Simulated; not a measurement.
# Co: one cell under several functionals

Aim: hold the geometry of Co and change the functional (LDA, PBEsol, r²SCAN), with LAPW and PAW, to see how pressure and electronic structure move. Some runs scale the volume too.

Computed with an electronic-structure code (DFT, scalar-relativistic, functionals as named in each step, unless a step's input says otherwise).

## Step 1: Starting point

It takes space group P6_3/mmc (No. 194, hexagonal). Conventional cell: a = 2.519 Å, b = 2.519 Å, c = 4.091 Å, α = 90.00°, β = 90.00°, γ = 120.00°. Co (site symmetry -6m2) is surrounded by 12 Co at 2.51 to 2.52 Å.

Coordinates:

```
Co
1.0
     2.51900    0.00000    0.00000
    -1.25950    2.18152    0.00000
     0.00000    0.00000    4.09100
Co
2
Direct
  0.33333 0.66667 0.25000
  0.66667 0.33333 0.75000
```

Atoms are numbered in the order of the input: Co1, Co2.

## Step 2: LDA, LAPW

input.yaml

```yaml
crystal:
  lattice:
    - [2.5190008694, 0.0, 0.0]
    - [-1.2595004347, 2.1815187451, 0.0]
    - [0.0, 0.0, 4.091]
  atoms:
    - { symbol: Co, position: [0.3333333333, 0.6666666667, 0.25], spin: 2.0 }
    - { symbol: Co, position: [0.6666666667, 0.3333333333, 0.75], spin: 2.0 }
magnetization:
  spin_polarized: true
kpoints:
  mp_grid: { grid: [19, 19, 10] }
  band_path:
    path:
      - [0.0, 0.0, 0.0]
      - [0.5, 0.0, 0.0]
      - [0.3333333333, 0.3333333333, 0.0]
      - [0.0, 0.0, 0.0]
      - [0.0, 0.0, 0.5]
      - [0.5, 0.0, 0.5]
      - [0.3333333333, 0.3333333333, 0.5]
      - [0.0, 0.0, 0.5]
      - [0.5, 0.0, 0.5]
    npoints: 5
scf:
  occupations: { method: fermi_dirac, width: 0.05 }
hamiltonian:
  xc: lda
  pseudopotentials: { kind: all_electron, lapw: { basis_error: 0.0005 } }
output:
  forces: true
  stress: true
  eigenvalues: true
```

The run is started by

```
$ dft run input.yaml --threads 1 --pin off --max-ram 3072MiB --backend cpu --events-out ev --progress --plain --runs-dir out
```

## Step 3: LDA, PAW

Edit input.yaml of step 2 so:

```diff
@@ -28,3 +28,3 @@
   xc: lda
-  pseudopotentials: { kind: all_electron, lapw: { basis_error: 0.0005 } }
+  pseudopotentials: { kind: paw }
 output:
@@ -33 +33,2 @@
   eigenvalues: true
+  efg: { contact_densities: true }
```

## Step 4: LDA, LAPW, volume × 1.04

input.yaml

```yaml
crystal:
  lattice:
    - [2.5521494191, 0.0, 0.0]
    - [-1.2760747095, 2.2102262312, 0.0]
    - [0.0, 0.0, 4.144835121]
  atoms:
    - { symbol: Co, position: [0.3333333333, 0.6666666667, 0.25], spin: 2.0 }
    - { symbol: Co, position: [0.6666666667, 0.3333333333, 0.75], spin: 2.0 }
magnetization:
  spin_polarized: true
kpoints:
  mp_grid: { grid: [19, 19, 10] }
scf:
  occupations: { method: fermi_dirac, width: 0.05 }
hamiltonian:
  xc: lda
  pseudopotentials: { kind: all_electron, lapw: { basis_error: 0.0005 } }
output:
  forces: true
  stress: true
  eigenvalues: true
```

## Step 5: LDA, PAW, volume × 1.04

Edit input.yaml of step 4 so:

```diff
@@ -16,3 +16,3 @@
   xc: lda
-  pseudopotentials: { kind: all_electron, lapw: { basis_error: 0.0005 } }
+  pseudopotentials: { kind: paw }
 output:
@@ -21 +21,6 @@
   eigenvalues: true
+  efg: { contact_densities: true }
+  write_density: true
+  write_potential: true
+  elf: true
+  volumetric_format: npy
```

## Step 6: PBEsol, LAPW

input.yaml

```yaml
crystal:
  lattice:
    - [2.5190008694, 0.0, 0.0]
    - [-1.2595004347, 2.1815187451, 0.0]
    - [0.0, 0.0, 4.091]
  atoms:
    - { symbol: Co, position: [0.3333333333, 0.6666666667, 0.25], spin: 2.0 }
    - { symbol: Co, position: [0.6666666667, 0.3333333333, 0.75], spin: 2.0 }
magnetization:
  spin_polarized: true
kpoints:
  mp_grid: { grid: [19, 19, 10] }
  band_path:
    path:
      - [0.0, 0.0, 0.0]
      - [0.5, 0.0, 0.0]
      - [0.3333333333, 0.3333333333, 0.0]
      - [0.0, 0.0, 0.0]
      - [0.0, 0.0, 0.5]
      - [0.5, 0.0, 0.5]
      - [0.3333333333, 0.3333333333, 0.5]
      - [0.0, 0.0, 0.5]
      - [0.5, 0.0, 0.5]
    npoints: 5
scf:
  occupations: { method: fermi_dirac, width: 0.05 }
hamiltonian:
  xc: pbesol
  pseudopotentials: { kind: all_electron, lapw: { basis_error: 0.0005 } }
output:
  forces: true
  stress: true
  eigenvalues: true
```

## Step 7: PBEsol, PAW

Edit input.yaml of step 6 so:

```diff
@@ -28,3 +28,3 @@
   xc: pbesol
-  pseudopotentials: { kind: all_electron, lapw: { basis_error: 0.0005 } }
+  pseudopotentials: { kind: paw }
 output:
@@ -33 +33,2 @@
   eigenvalues: true
+  efg: { contact_densities: true }
```

## Step 8: PBEsol, LAPW, volume × 1.04

input.yaml

```yaml
crystal:
  lattice:
    - [2.5521494191, 0.0, 0.0]
    - [-1.2760747095, 2.2102262312, 0.0]
    - [0.0, 0.0, 4.144835121]
  atoms:
    - { symbol: Co, position: [0.3333333333, 0.6666666667, 0.25], spin: 2.0 }
    - { symbol: Co, position: [0.6666666667, 0.3333333333, 0.75], spin: 2.0 }
magnetization:
  spin_polarized: true
kpoints:
  mp_grid: { grid: [19, 19, 10] }
scf:
  occupations: { method: fermi_dirac, width: 0.05 }
hamiltonian:
  xc: pbesol
  pseudopotentials: { kind: all_electron, lapw: { basis_error: 0.0005 } }
output:
  forces: true
  stress: true
  eigenvalues: true
```

## Step 9: PBEsol, PAW, volume × 1.04

Edit input.yaml of step 8 so:

```diff
@@ -16,3 +16,3 @@
   xc: pbesol
-  pseudopotentials: { kind: all_electron, lapw: { basis_error: 0.0005 } }
+  pseudopotentials: { kind: paw }
 output:
@@ -21 +21,2 @@
   eigenvalues: true
+  efg: { contact_densities: true }
```

## Step 10: r²SCAN, LAPW

input.yaml

```yaml
crystal:
  lattice:
    - [2.5190008694, 0.0, 0.0]
    - [-1.2595004347, 2.1815187451, 0.0]
    - [0.0, 0.0, 4.091]
  atoms:
    - { symbol: Co, position: [0.3333333333, 0.6666666667, 0.25], spin: 2.0 }
    - { symbol: Co, position: [0.6666666667, 0.3333333333, 0.75], spin: 2.0 }
magnetization:
  spin_polarized: true
kpoints:
  mp_grid: { grid: [19, 19, 10] }
  band_path:
    path:
      - [0.0, 0.0, 0.0]
      - [0.5, 0.0, 0.0]
      - [0.3333333333, 0.3333333333, 0.0]
      - [0.0, 0.0, 0.0]
      - [0.0, 0.0, 0.5]
      - [0.5, 0.0, 0.5]
      - [0.3333333333, 0.3333333333, 0.5]
      - [0.0, 0.0, 0.5]
      - [0.5, 0.0, 0.5]
    npoints: 5
scf:
  occupations: { method: fermi_dirac, width: 0.05 }
hamiltonian:
  xc: r2scan
  pseudopotentials: { kind: all_electron, lapw: { basis_error: 0.0005 } }
output:
  forces: true
  stress: true
  eigenvalues: true
```

## Step 11: r²SCAN, PAW

Edit input.yaml of step 10 so:

```diff
@@ -28,3 +28,3 @@
   xc: r2scan
-  pseudopotentials: { kind: all_electron, lapw: { basis_error: 0.0005 } }
+  pseudopotentials: { kind: paw }
 output:
@@ -33 +33,2 @@
   eigenvalues: true
+  efg: { contact_densities: true }
```

(Steps that only read results are left out.)

Q: Predict the outcome of this session. Wanted: pressure, LDA; pressure, PBEsol; pressure, r²SCAN; pressure, LDA, LAPW, volume × 1.04; pressure, PBEsol, LAPW, volume × 1.04.

As calculated:

| quantity | value |
| --- | --- |
| pressure, LDA (LAPW) | -24.00 GPa |
| pressure, PBEsol (LAPW) | -16.19 GPa |
| pressure, r²SCAN (LAPW) | -11.25 GPa |
| pressure, LDA, LAPW, volume × 1.04 | -29.13 GPa |
| pressure, PBEsol, LAPW, volume × 1.04 | -21.90 GPa |

In words: At the same cell the pressure rises in the order LDA (-24.0 GPa) < PBEsol (-16.2 GPa) < r²SCAN (-11.2 GPa) (LAPW): the lower it is, the smaller the cell that the functional wants. Over the pairs set side by side here (LDA, LDA, PBEsol, PBEsol, r²SCAN), PAW stays within 0.13 GPa of LAPW. The magnetic state is the one reached from the start moments in this cell; it needn't be the ground state.

Timing: 10 timed runs behind this (inputs of 2 atoms) needed 11 s to 2.4 min of wall time each (median 47 s), on one thread (processor not recorded). The program was a development build.
